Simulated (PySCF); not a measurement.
# CoH₁₂O₆ (+3): ligand-field states

Aim: compute the ligand-field states of CoH₁₂O₆ (+3).

Programs: PySCF 2.14.0, with routines of our own; each step states its level. All values are computed. Atoms count from 0.

### Step 1. The starting structure

19 atoms, charge 3, states of the metal's open shell are computed; geometry from: model geometry, bond lengths from ionic radii.

### Step 2. Ligand-field states: state-averaged CASSCF

Job settings and geometry (Å):

```
{"job": {"kind": "lf", "basis": {"metal": "x2c-TZVPall", "ligand": "x2c-SVPall"}, "nevpt": true}, "charge": 3, "metal": "Co", "open_shell": "d6"}
Co     0.000000     0.000000     0.000000
O      0.000000     0.000000     1.905000
H      0.775000     0.000000     2.480000
H     -0.775000     0.000000     2.480000
O      0.000000     0.000000    -1.905000
H      0.775000     0.000000    -2.480000
H     -0.775000     0.000000    -2.480000
O      1.905000     0.000000     0.000000
H      2.480000     0.775000     0.000000
H      2.480000    -0.775000     0.000000
O     -1.905000     0.000000     0.000000
H     -2.480000     0.775000     0.000000
H     -2.480000    -0.775000     0.000000
O      0.000000     1.905000     0.000000
H      0.000000     2.480000     0.775000
H      0.000000     2.480000    -0.775000
O     -0.000000    -1.905000     0.000000
H     -0.000000    -2.480000     0.775000
H     -0.000000    -2.480000    -0.775000
```

Method: state-averaged CASSCF of the metal d shell, SC-NEVPT2 on the averaged canonical orbitals, state-interaction spin-orbit coupling.

The run is started by

```console
$ OMP_NUM_THREADS=1 python lf_run.py task.json out
```

The driver reads the jobs from task.json and runs them one after another.

The program printed:

```text
basis functions 192, electrons 84, active (6e, 5o)
stage 1: DIIS on the effective Fock matrix, level shift 0.30
cycle   1  E = -1845.8993581161  dE = -1.846e+03  max|g| = 5.339e-01
cycle   2  E = -1846.7428923548  dE = -8.435e-01  max|g| = 1.637e-01
cycle   3  E = -1846.7886231412  dE = -4.573e-02  max|g| = 1.008e-01
cycle   4  E = -1846.7813793840  dE =  7.244e-03  max|g| = 9.248e-02
cycle   5  E = -1846.7939683444  dE = -1.259e-02  max|g| = 5.246e-02
cycle   6  E = -1846.7510920267  dE =  4.288e-02  max|g| = 1.404e-01
cycle   7  E = -1846.6112274438  dE =  1.399e-01  max|g| = 2.918e-01
cycle   8  E = -1845.2559157271  dE =  1.355e+00  max|g| = 1.017e+00
cycle   9  E = -1844.6394049946  dE =  6.165e-01  max|g| = 1.364e+00
cycle  10  E = -1844.6357243563  dE =  3.681e-03  max|g| = 1.358e+00
cycle  11  E = -1844.7602728979  dE = -1.245e-01  max|g| = 1.175e+00
cycle  12  E = -1844.8743725200  dE = -1.141e-01  max|g| = 1.221e+00
cycle  13  E = -1844.9486218216  dE = -7.425e-02  max|g| = 1.172e+00
cycle  14  E = -1844.8315444723  dE =  1.171e-01  max|g| = 1.092e+00
cycle  15  E = -1844.7397266180  dE =  9.182e-02  max|g| = 1.264e+00
stage 2: quasi-Newton rotations from the point of smallest gradient
cycle  17  E = -1846.7982138246  dE = -4.245e-03  max|g| = 8.679e-02
cycle  18  E = -1846.8030711136  dE = -4.857e-03  max|g| = 5.873e-03
cycle  19  E = -1846.8031254485  dE = -5.433e-05  max|g| = 7.518e-04
cycle  20  E = -1846.8031283987  dE = -2.950e-06  max|g| = 1.643e-04
cycle  21  E = -1846.8031284710  dE = -7.228e-08  max|g| = 6.242e-05
cycle  22  E = -1846.8031284775  dE = -6.457e-09  max|g| = 1.627e-05
cycle  23  E = -1846.8031284780  dE = -5.050e-10  max|g| = 5.915e-06
converged average energy = -1846.8031284780

 mult deg   label        CASSCF/cm-1   NEVPT2/cm-1
   5   3   5Tg                 0.0           0.0
   1   1   1Ag             11268.8         637.5
   3   3   3Tg             12272.9        6146.0
   3   3   3Tg             17516.8       12434.8
   1   3   1Tg             22509.5       16477.9
   5   2   5Eg             13091.1       17087.4
   3   3   3Tg             23983.2       22212.8
   3   3   3Tg             26138.7       23968.3
   3   3   3Tg             28736.1       26340.0
   3   2   3Eg             28865.8       27634.5
   1   3   1Tg             31966.3       28043.1
   3   3   3Tg             34037.1       31314.7
   1   3   1Tg             38393.1       33467.2
   1   2   1Eg             36231.8       33824.4
   1   1   1Ag             37731.3       35427.9
   3   1   3Ag             36590.9       36157.3
   3   2   3Eg             38464.9       40272.0
   3   3   3Tg             38788.6       40624.4
   1   3   1Tg             42166.1       40765.3
   1   1   1Ag             43044.2       42406.6
   3   3   3Tg             43104.3       42930.8
   1   3   1Tg             47099.6       43983.8
   3   1   3Ag             42927.7       44655.1
   3   3   3Tg             47406.2       48107.4
   3   2   3Eg             49445.2       49351.3
   1   2   1Eg             49382.3       49533.7
   1   3   1Tg             50603.3       49732.8
   1   2   1Eg             58320.5       54820.6
   1   1   1Ag             58042.5       54956.4
   1   1   1Ag             55794.0       56491.4
   1   3   1Tg             61334.6       58622.8
   3   1   3Ag             67238.5       61300.5
   3   3   3Tg             66975.3       62127.6
   1   3   1Tg             65122.7       64742.9
   1   3   1Tg             71202.6       65031.4
   3   3   3Tg             71453.1       67205.6
   3   3   3Tg             75693.8       71827.9
   1   3   1Tg             82324.4       77535.7
   1   1   1Ag             85620.6       80541.5
   1   2   1Eg             83761.8       81314.0
   1   2   1Eg             97315.0       85357.1
   1   3   1Tg            106897.4       98311.9
   1   1   1Ag            133084.7      119270.6

spin-orbit levels / cm-1
      0.00  x3  5Tg 1.00
    234.36  x2  5Tg 0.99
    262.60  x3  5Tg 0.99
    495.63  x1  5Tg 0.80 1Ag 0.16 3Tg 0.04
    623.73  x3  5Tg 0.99
    659.46  x3  5Tg 0.99
    925.42  x1  1Ag 0.80 5Tg 0.18
   6351.65  x2  3Tg 0.99
   6396.77  x3  3Tg 0.99
   6890.01  x3  3Tg 0.98
   7327.30  x1  3Tg 0.94 1Ag 0.04
  12631.13  x3  3Tg 0.97
  12742.33  x2  3Tg 0.99
  13017.72  x3  3Tg 0.99
  13142.26  x1  3Tg 1.00
  16912.54  x3  1Tg 0.95
  17451.65  x1  5Eg 0.98
  17470.08  x3  5Eg 0.98
  17477.07  x2  5Eg 0.99
  17491.33  x3  5Eg 0.99
  17505.58  x1  5Eg 1.00
  22554.86  x2  3Tg 0.93 3Tg 0.07
  22619.12  x3  3Tg 0.98
  22744.24  x3  3Tg 0.94 3Tg 0.03
  22758.94  x1  3Tg 0.99
  24341.49  x3  3Tg 0.96 3Tg 0.03
  24394.20  x2  3Tg 0.93 3Tg 0.07
```

It took 21 s on 1 thread of Arm Neoverse V2, shared host; peak memory 0.48 GiB.

In short:

```csv
quantity,value
spin-orbit constant ζ,554 cm⁻¹
```

Powder susceptibility:

```csv
T (K),χT (cm³ K/mol),μ(eff)
2,3.102,4.98
5,3.130,5.00
10,3.176,5.04
20,3.269,5.11
30,3.362,5.18
50,3.546,5.33
75,3.752,5.48
100,3.906,5.59
150,4.070,5.71
200,4.110,5.73
250,4.091,5.72
300,4.046,5.69
```

Orbitals, density, ELF and potential are computed afterwards from the orbital file.

The spin density lies nearest to Co0 92 %.

### Step 3. Ligand-field states: state-averaged CASSCF (bond length × 0.92)

Job settings and geometry (Å):

```
{"job": {"kind": "lf", "basis": {"metal": "x2c-TZVPall", "ligand": "x2c-SVPall"}, "nevpt": true, "reuse": true}, "charge": 3, "metal": "Co", "open_shell": "d6"}
Co     0.000000     0.000000     0.000000
O      0.000000     0.000000     1.752600
H      0.775000     0.000000     2.327600
H     -0.775000     0.000000     2.327600
O      0.000000     0.000000    -1.752600
H      0.775000     0.000000    -2.327600
H     -0.775000     0.000000    -2.327600
O      1.752600     0.000000     0.000000
H      2.327600     0.775000     0.000000
H      2.327600    -0.775000     0.000000
O     -1.752600     0.000000     0.000000
H     -2.327600     0.775000     0.000000
H     -2.327600    -0.775000     0.000000
O      0.000000     1.752600     0.000000
H      0.000000     2.327600     0.775000
H      0.000000     2.327600    -0.775000
O     -0.000000    -1.752600     0.000000
H     -0.000000    -2.327600     0.775000
H     -0.000000    -2.327600    -0.775000
```

With the program's defaults for keys left out, this is: state-averaged CASSCF of the metal d shell, SC-NEVPT2 on the averaged canonical orbitals, state-interaction spin-orbit coupling.

The program printed:

```text
basis functions 192, electrons 84, active (6e, 5o)
start from the orbitals of the previous structure
stage 1: DIIS on the effective Fock matrix, level shift 0.30
cycle   1  E = -1837.6763399970  dE = -1.838e+03  max|g| = 7.538e+00
cycle   2  E = -1844.4426340980  dE = -6.766e+00  max|g| = 1.388e+00
cycle   3  E = -1845.0348882073  dE = -5.923e-01  max|g| = 1.580e+00
cycle   4  E = -1846.4547892531  dE = -1.420e+00  max|g| = 3.218e-01
cycle   5  E = -1846.5979994078  dE = -1.432e-01  max|g| = 1.021e-01
cycle   6  E = -1846.2629450072  dE =  3.351e-01  max|g| = 5.110e-01
cycle   7  E = -1845.8377896107  dE =  4.252e-01  max|g| = 7.114e-01
cycle   8  E = -1845.4648523532  dE =  3.729e-01  max|g| = 7.479e-01
cycle   9  E = -1845.2118017353  dE =  2.531e-01  max|g| = 7.347e-01
cycle  10  E = -1845.4218270874  dE = -2.100e-01  max|g| = 8.348e-01
cycle  11  E = -1845.5879688887  dE = -1.661e-01  max|g| = 8.095e-01
cycle  12  E = -1845.7231386451  dE = -1.352e-01  max|g| = 7.882e-01
cycle  13  E = -1845.9175919869  dE = -1.945e-01  max|g| = 6.230e-01
cycle  14  E = -1846.0377467599  dE = -1.202e-01  max|g| = 6.393e-01
cycle  15  E = -1846.5974602296  dE = -5.597e-01  max|g| = 1.389e-01
stage 2: quasi-Newton rotations from the point of smallest gradient
cycle  17  E = -1846.6247160679  dE = -2.672e-02  max|g| = 1.409e-01
cycle  18  E = -1846.6395626409  dE = -1.485e-02  max|g| = 1.902e-02
cycle  19  E = -1846.6398919521  dE = -3.293e-04  max|g| = 1.305e-03
cycle  20  E = -1846.6399035099  dE = -1.156e-05  max|g| = 8.214e-04
cycle  21  E = -1846.6399043366  dE = -8.267e-07  max|g| = 1.399e-04
cycle  22  E = -1846.6399043829  dE = -4.626e-08  max|g| = 3.258e-05
cycle  23  E = -1846.6399043865  dE = -3.610e-09  max|g| = 1.544e-05
cycle  24  E = -1846.6399043869  dE = -3.722e-10  max|g| = 1.746e-06
converged average energy = -1846.6399043869

 mult deg   label        CASSCF/cm-1   NEVPT2/cm-1
   1   1   1Ag                 0.0           0.0
   3   3   3Tg              9017.2       14532.8
   5   3   5Tg              4943.8       17661.1
   3   3   3Tg             15555.6       21354.7
   1   3   1Tg             18649.8       24296.8
   1   3   1Tg             31330.3       36637.8
   3   3   3Tg             28145.5       39001.5
   3   3   3Tg             29919.0       40616.9
   5   2   5Eg             25962.8       43459.9
   3   3   3Tg             33398.5       43574.6
   3   2   3Eg             33501.9       44404.1
   3   3   3Tg             38345.4       47383.9
   1   3   1Tg             40750.9       49400.1
   1   2   1Eg             40076.3       50228.3
   1   1   1Ag             41632.4       51816.3
   3   1   3Ag             45082.6       56830.2
   1   3   1Tg             47724.0       58052.3
   1   1   1Ag             49052.1       59341.4
   1   3   1Tg             51226.5       59450.0
   3   3   3Tg             50122.1       64587.9
   3   2   3Eg             50014.2       65629.7
   3   3   3Tg             57417.5       67145.1
   3   3   3Tg             53933.4       68207.1
   1   2   1Eg             58296.1       68465.3
   3   1   3Ag             54785.0       69924.4
   1   3   1Tg             60336.8       72917.4
   3   2   3Eg             60659.7       74165.5
   1   2   1Eg             66320.7       76563.3
   1   1   1Ag             66911.1       78851.6
   1   3   1Tg             73882.4       80864.3
   1   1   1Ag             67505.6       81203.9
   3   1   3Ag             73446.9       81305.7
   1   3   1Tg             70870.9       82353.0
   3   3   3Tg             78101.1       89921.0
   3   3   3Tg             81139.6       90629.5
   1   3   1Tg             82248.8       96691.6
   3   3   3Tg             87671.7       99091.7
   1   3   1Tg             92147.4      100807.2
   1   1   1Ag             94616.1      101109.5
   1   2   1Eg            101351.1      106393.5
   1   2   1Eg             98181.2      107302.1
   1   3   1Tg            117162.9      123251.3
   1   1   1Ag            142331.3      143706.4

spin-orbit levels / cm-1
      0.00  x1  1Ag 0.99
  14305.08  x3  3Tg 0.97
  14306.64  x2  3Tg 0.97
  14642.84  x3  3Tg 0.95 5Tg 0.05
  14860.55  x1  3Tg 0.92 5Tg 0.07
  17312.77  x3  5Tg 0.99
  17573.73  x3  5Tg 0.98
  17620.45  x2  5Tg 0.96
  18105.18  x3  5Tg 0.98
  18168.91  x3  5Tg 0.95 3Tg 0.05
  18241.39  x1  5Tg 0.93 3Tg 0.07
  21211.25  x3  3Tg 0.95
  21317.91  x2  3Tg 0.98
  21666.92  x3  3Tg 0.99
  21825.27  x1  3Tg 1.00
  24444.70  x3  1Tg 0.97
  36666.11  x3  1Tg 0.99
  38940.57  x2  3Tg 0.94 3Tg 0.05
  39028.23  x3  3Tg 0.97
  39061.65  x3  3Tg 0.96
  39083.25  x1  3Tg 0.98
  40712.74  x3  3Tg 0.98
  40748.31  x3  3Tg 0.98
  40756.00  x2  3Tg 0.94 3Tg 0.05
  40766.12  x1  3Tg 1.00
  43143.22  x2  5Eg 0.51 3Tg 0.47
```

It took 16 s on 1 thread of Arm Neoverse V2, shared host; peak memory 0.51 GiB.

From this job:

```csv
quantity,value
spin-orbit constant ζ,544 cm⁻¹
```

Powder susceptibility:

```csv
T (K),χT (cm³ K/mol),μ(eff)
2,0.000,0.04
20,0.003,0.14
100,0.012,0.31
300,0.037,0.54
```

### Step 4. Ligand-field states: state-averaged CASSCF (bond length × 0.95)

Job settings and geometry (Å):

```
{"job": {"kind": "lf", "basis": {"metal": "x2c-TZVPall", "ligand": "x2c-SVPall"}, "nevpt": true, "reuse": true}, "charge": 3, "metal": "Co", "open_shell": "d6"}
Co     0.000000     0.000000     0.000000
O      0.000000     0.000000     1.809700
H      0.775000     0.000000     2.384700
H     -0.775000     0.000000     2.384700
O      0.000000     0.000000    -1.809700
H      0.775000     0.000000    -2.384700
H     -0.775000     0.000000    -2.384700
O      1.809700     0.000000     0.000000
H      2.384700     0.775000     0.000000
H      2.384700    -0.775000     0.000000
O     -1.809700     0.000000     0.000000
H     -2.384700     0.775000     0.000000
H     -2.384700    -0.775000     0.000000
O      0.000000     1.809700     0.000000
H      0.000000     2.384700     0.775000
H      0.000000     2.384700    -0.775000
O     -0.000000    -1.809700     0.000000
H     -0.000000    -2.384700     0.775000
H     -0.000000    -2.384700    -0.775000
```

Level: state-averaged CASSCF of the metal d shell, SC-NEVPT2 on the averaged canonical orbitals, state-interaction spin-orbit coupling.

The program printed:

```text
basis functions 192, electrons 84, active (6e, 5o)
start from the orbitals of the previous structure
stage 1: DIIS on the effective Fock matrix, level shift 0.30
cycle   1  E = -1844.6536126177  dE = -1.845e+03  max|g| = 5.150e+00
cycle   2  E = -1846.6601366468  dE = -2.007e+00  max|g| = 3.681e-01
cycle   3  E = -1846.7079391416  dE = -4.780e-02  max|g| = 1.415e-01
cycle   4  E = -1846.4962278884  dE =  2.117e-01  max|g| = 4.045e-01
cycle   5  E = -1846.2267688127  dE =  2.695e-01  max|g| = 6.229e-01
cycle   6  E = -1845.5322036962  dE =  6.946e-01  max|g| = 8.760e-01
cycle   7  E = -1844.6754477788  dE =  8.568e-01  max|g| = 1.181e+00
cycle   8  E = -1844.4550235423  dE =  2.204e-01  max|g| = 1.332e+00
cycle   9  E = -1844.6091492707  dE = -1.541e-01  max|g| = 1.260e+00
cycle  10  E = -1844.9758052164  dE = -3.667e-01  max|g| = 1.069e+00
cycle  11  E = -1845.4206791162  dE = -4.449e-01  max|g| = 7.385e-01
cycle  12  E = -1846.0955957850  dE = -6.749e-01  max|g| = 5.827e-01
cycle  13  E = -1846.5754956410  dE = -4.799e-01  max|g| = 2.189e-01
cycle  14  E = -1846.7100294200  dE = -1.345e-01  max|g| = 5.710e-02
cycle  15  E = -1846.6729826739  dE =  3.705e-02  max|g| = 1.538e-01
stage 2: quasi-Newton rotations from the point of smallest gradient
cycle  17  E = -1846.7208453552  dE = -1.082e-02  max|g| = 4.506e-02
cycle  18  E = -1846.7218592747  dE = -1.014e-03  max|g| = 1.665e-02
cycle  19  E = -1846.7222931725  dE = -4.339e-04  max|g| = 1.539e-03
cycle  20  E = -1846.7222978683  dE = -4.696e-06  max|g| = 4.228e-04
cycle  21  E = -1846.7222983417  dE = -4.734e-07  max|g| = 1.015e-04
cycle  22  E = -1846.7222983713  dE = -2.959e-08  max|g| = 3.206e-05
cycle  23  E = -1846.7222983746  dE = -3.284e-09  max|g| = 4.217e-06
converged average energy = -1846.7222983746

 mult deg   label        CASSCF/cm-1   NEVPT2/cm-1
   1   1   1Ag                 0.0           0.0
   5   3   5Tg             -2128.0        9764.2
   3   3   3Tg              5526.9       10639.9
   3   3   3Tg             11607.6       17308.9
   1   3   1Tg             15407.2       20640.9
   3   3   3Tg             21404.1       31472.6
   5   2   5Eg             15447.3       31809.5
   1   3   1Tg             26984.6       32935.0
   3   3   3Tg             23318.4       33146.2
   3   3   3Tg             26479.2       35894.6
   3   2   3Eg             26629.9       36896.9
   3   3   3Tg             31666.7       40142.2
   1   3   1Tg             34700.6       41980.0
   1   2   1Eg             33472.9       42861.4
   1   1   1Ag             35016.3       44459.9
   3   1   3Ag             36606.8       47848.2
   1   3   1Tg             40504.6       50432.3
   1   1   1Ag             41718.8       51934.0
   1   3   1Tg             44641.2       52490.5
   3   3   3Tg             40361.2       54259.2
   3   2   3Eg             40012.8       54404.3
   3   3   3Tg             44140.0       57010.5
   3   1   3Ag             44700.9       58739.3
   3   3   3Tg             48728.9       59021.0
   1   2   1Eg             49816.9       60549.7
   1   3   1Tg             51198.4       62942.5
   3   2   3Eg             50822.2       63155.5
   1   2   1Eg             57943.5       66696.4
   1   1   1Ag             57907.2       68098.8
   1   1   1Ag             57533.7       70342.5
   1   3   1Tg             61674.0       71716.9
   3   1   3Ag             65656.3       72154.8
   1   3   1Tg             66069.7       73571.6
   3   3   3Tg             67840.2       77462.6
   3   3   3Tg             71893.7       80163.7
   1   3   1Tg             71380.7       82743.5
   3   3   3Tg             77240.2       86481.5
   1   3   1Tg             82886.6       90430.1
   1   1   1Ag             85969.5       92231.8
   1   2   1Eg             94181.6       94422.4
   1   2   1Eg             87043.1       98029.6
   1   3   1Tg            107519.3      111856.8
   1   1   1Ag            133011.5      132390.8

spin-orbit levels / cm-1
      0.00  x1  1Ag 0.99
   9429.04  x3  5Tg 0.96 3Tg 0.03
   9494.79  x2  5Tg 0.82 3Tg 0.17
   9567.11  x3  5Tg 0.83 3Tg 0.16
   9671.23  x1  5Tg 0.78 3Tg 0.22
   9770.86  x3  5Tg 0.69 3Tg 0.31
   9854.82  x3  5Tg 0.91 3Tg 0.09
  10727.57  x2  3Tg 0.82 5Tg 0.18
  10943.45  x3  3Tg 0.66 5Tg 0.34
  11416.16  x3  3Tg 0.74 5Tg 0.25
  11750.98  x1  3Tg 0.77 5Tg 0.22
  17176.26  x3  3Tg 0.97
  17286.27  x2  3Tg 0.99
  17628.41  x3  3Tg 1.00
  17787.37  x1  3Tg 1.00
  20809.46  x3  1Tg 0.97
  31192.44  x1  3Tg 0.59 5Eg 0.40
  31239.40  x2  3Tg 0.69 5Eg 0.27 3Tg 0.03
  31252.86  x3  3Tg 0.61 5Eg 0.37
  31379.44  x3  3Tg 0.74 5Eg 0.24
  31876.92  x1  5Eg 0.99
  32028.28  x3  5Eg 0.74 3Tg 0.23
  32098.97  x2  5Eg 0.71 3Tg 0.24 3Tg 0.04
  32237.67  x3  5Eg 0.61 3Tg 0.35
  32338.45  x1  5Eg 0.58 3Tg 0.40
  32911.93  x3  1Tg 0.82 3Tg 0.16
  33262.02  x3  3Tg 0.96 3Tg 0.03
```

It took 16 s on 1 thread of Arm Neoverse V2, shared host; peak memory 0.48 GiB.

In short:

```csv
quantity,value
spin-orbit constant ζ,548 cm⁻¹
```

Powder susceptibility:

```csv
T (K),χT (cm³ K/mol),μ(eff)
2,0.000,0.05
20,0.003,0.16
100,0.015,0.35
300,0.047,0.61
```

[end of part 1 of 3]
